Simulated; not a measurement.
# CH6BFOSi: single point in a Gaussian basis, by script

The task is a single point in a Gaussian basis, for CH6BFOSi.

Program: an electronic-structure code, driven from Python. Level of theory: PBE-QIDH/def2-TZVP. These are calculated values, not measurements.

## 1. The structure

Bond lengths: F1–C2 1.349 Å, C2–O3 1.393 Å, O3–B4 1.471 Å, B4–Si5 1.891 Å, C2–H6 1.117 Å, C2–H7 1.116 Å, B4–H8 1.200 Å, Si5–H9 1.466 Å, Si5–H10 1.459 Å, Si5–H11 1.507 Å. Angles (14 of 16 angles, heavy atoms first): F1–C2–O3 108.0°, C2–O3–B4 111.5°, O3–B4–Si5 124.9°, F1–C2–H6 110.7°, F1–C2–H7 111.6°, O3–C2–H6 114.0°, O3–C2–H7 107.3°, O3–B4–H8 115.8°, Si5–B4–H8 119.3°, B4–Si5–H9 112.5°, B4–Si5–H10 109.2°, B4–Si5–H11 109.9°, H6–C2–H7 105.2°, H9–Si5–H10 110.1°.

The script reads ch6bfosi.xyz:

```xyz
11

F    -2.20640    0.99040   -0.86690
C    -0.96880    1.43930   -0.57280
O    -0.04840    0.61710   -1.21940
B     0.03280   -0.70590   -0.58100
Si    1.17700   -1.14260    0.85980
H    -0.82330    1.50230    0.53240
H    -0.80760    2.47790   -0.94930
H    -0.72810   -1.53470   -0.99920
H     0.97570   -2.51220    1.34170
H     2.56350   -0.95430    0.44540
H     0.89900   -0.23430    2.02990
```

## 2. The code

Contents of energy.py:

```python
"""Single point of CH6BFOSi in a Gaussian basis."""

from pathlib import Path

import dft as az


def main() -> None:
    system = az.Crystal.molecule_from_extxyz("ch6bfosi.xyz")

    model = (
        system.calculation()
        .basis(gaussian="def2-TZVP")
        .functional(az.LibraryFunctional("PBE-QIDH"))
        .accuracy("medium")
        .scf(lower_state_search="standard")
        .orbitals()
    )
    out = model.run(threads=1, backend="cpu", runs_dir="ch6bfosi_runs")
    rep = out.report

    print("reference energy %16.6f eV" % rep["reference_energy_ev"])
    print("total energy     %16.6f eV" % rep["free_energy_ev"])
    print("occupied orbitals outside the frozen core (up, down):", rep["n_occupied"], " frozen:", rep["n_frozen"], " virtual:", rep["n_virtual"])

    lines = Path(rep["orbitals_path"]).read_text().splitlines()
    field_of = lambda key: [line.split("=")[1].strip() for line in lines if line.startswith(key)]
    orbitals = [(27.211386 * float(e), s, float(n)) for e, s, n in zip(field_of("Ene="), field_of("Spin="), field_of("Occup="))]
    homo = max(e for e, _, n in orbitals if n > 0.5)
    lumo = min(e for e, _, n in orbitals if n < 0.5)
    for e, spin, n in sorted(orbitals):
        if homo - 6 < e < lumo + 5:
            print(f"{spin:6s} {e:10.3f} eV  occupation {n:.0f}")


if __name__ == "__main__":
    main()
```

## 3. Running it

Started as:

```
> python energy.py
```

Log:

```text
reference energy    -14432.129097 eV
total energy        -14440.886148 eV
occupied orbitals outside the frozen core (up, down): [15, 15]  frozen: 9  virtual: [173, 173]
Alpha     -15.827 eV  occupation 2
Alpha     -14.670 eV  occupation 2
Alpha     -14.139 eV  occupation 2
Alpha     -13.042 eV  occupation 2
Alpha     -12.311 eV  occupation 2
Alpha     -12.085 eV  occupation 2
Alpha     -11.835 eV  occupation 2
Alpha     -10.060 eV  occupation 2
Alpha      -0.398 eV  occupation 0
Alpha       2.380 eV  occupation 0
Alpha       2.527 eV  occupation 0
Alpha       2.940 eV  occupation 0
Alpha       3.354 eV  occupation 0
Alpha       3.710 eV  occupation 0
Alpha       3.918 eV  occupation 0
Alpha       4.318 eV  occupation 0
Alpha       4.556 eV  occupation 0
```

It took 14 s on 1 thread of Arm Neoverse V1, shared host; peak memory 0.48 GiB.

Lines on the test bed's own set-up are left out of the output.

## 4. The run's own record

The report of the run holds:

| item | value |
| --- | --- |
| SCF cycles in all | 21 |
| orbitals (without the frozen core) | 188 |
| total energy (eV) | -14440.88615 |

## 5. The molecule's orbitals and density

The fields below are evaluated on a grid from the run's orbitals.

Frontier orbitals at PBE-QIDH/def2-TZVP, with the share of their density that lies nearest to each atom:

| orbital | energy (eV) | lies on |
| --- | --- | --- |
| HOMO | -10.06 | O3 27 %; B4 22 %; H8 19 % |
| LUMO | -0.40 | B4 50 %; H8 15 %; Si5 8 % |

ELF in a plane through or near 4 of the atoms.

Ten even steps from '0' (0.00) to '9' (1.00):
```
0000000000000000000000000000
0000000000000000000000000000
0000000000000000000000000000
0000000012310000000000000000
0000000179985000000000000000
0000001599999101573000000000
0000001699999107998200000000
0000001499998109999400000000
0000123358975008999300000000
0002798831244103775210000000
0017999993377300026777300000
0017999995354100038178510000
0005999993124650038887410000
0001799940058993015654100000
0000012100299997100100000000
0000000000299997100000000000
0000000000057873000000000000
0000000000001110000000000000
0000000000000000000000000000
0000000000000000000000000000
```
The map spans 10.9 Å across and 9.1 Å up, centred on the molecule. Atoms in the plane (x, y in Å): F1 (2.4, -0.7), H6 (1.3, 1.0), H9 (-2.9, -0.5), H11 (-1.5, 1.4).

log10 of the density (e/Å³) in the same plane.

Values, 10 rows by 14 columns:
```
-4.0 -4.0 -4.0 -4.0 -4.0 -4.0 -4.0 -4.0 -4.0 -4.0 -4.0 -4.0 -4.0 -4.0
-4.0 -4.0 -4.0 -3.8 -3.3 -3.2 -3.4 -4.0 -4.0 -4.0 -4.0 -4.0 -4.0 -4.0
-4.0 -4.0 -3.6 -2.7 -2.0 -1.7 -2.1 -2.9 -2.7 -2.8 -3.4 -3.9 -4.0 -4.0
-4.0 -3.7 -2.9 -1.7 -0.7  0.0 -1.0 -1.8 -0.9 -0.9 -1.9 -2.7 -3.7 -4.0
-4.0 -3.0 -2.0 -1.1 -0.5 -0.2 -0.9 -1.4 -0.2 -0.1 -1.1 -2.0 -3.4 -4.0
-3.9 -2.5 -1.3  0.0 -0.2 -0.6 -0.7 -1.3 -1.0  0.2  0.4 -1.0 -2.8 -4.0
-4.0 -2.8 -1.7 -0.7 -0.8 -1.1 -0.8 -1.0 -1.4  0.1  0.4 -1.0 -2.9 -4.0
-4.0 -3.7 -3.0 -2.4 -2.4 -1.8 -1.0 -1.0 -1.8 -1.9 -1.8 -2.5 -4.0 -4.0
-4.0 -4.0 -4.0 -3.8 -3.6 -2.6 -2.0 -2.0 -2.7 -3.5 -3.8 -4.0 -4.0 -4.0
-4.0 -4.0 -4.0 -4.0 -4.0 -4.0 -3.6 -3.7 -4.0 -4.0 -4.0 -4.0 -4.0 -4.0
```
The map spans 10.9 Å across and 9.1 Å up, centred on the molecule. Atoms in the plane (x, y in Å): F1 (2.4, -0.7), H6 (1.3, 1.0), H9 (-2.9, -0.5), H11 (-1.5, 1.4).

On the surface of density 0.002 e/bohr³ the electrostatic potential runs from -1.09 V near O3 to 1.95 V near B4.

## 6. Summary of results

| quantity | value |
| --- | --- |
| total energy | -14440.8861 eV |
| HOMO-LUMO gap of the mean field (PBE-QIDH/def2-TZVP) | 9.66 eV |

**Reading.** The run converged in 21 cycles with 188 orbitals. Notes:
- The geometry is a force-field or estimated start, not a minimum of this method, and the basis set is short of its limit.
- Alpha marks a spatial orbital of a restricted run, filled by both spins.
- Levels such as HOMO and LUMO are orbital energies: with these approximate functionals they aren't the ionisation energy and electron affinity, and their gap isn't the fundamental gap.
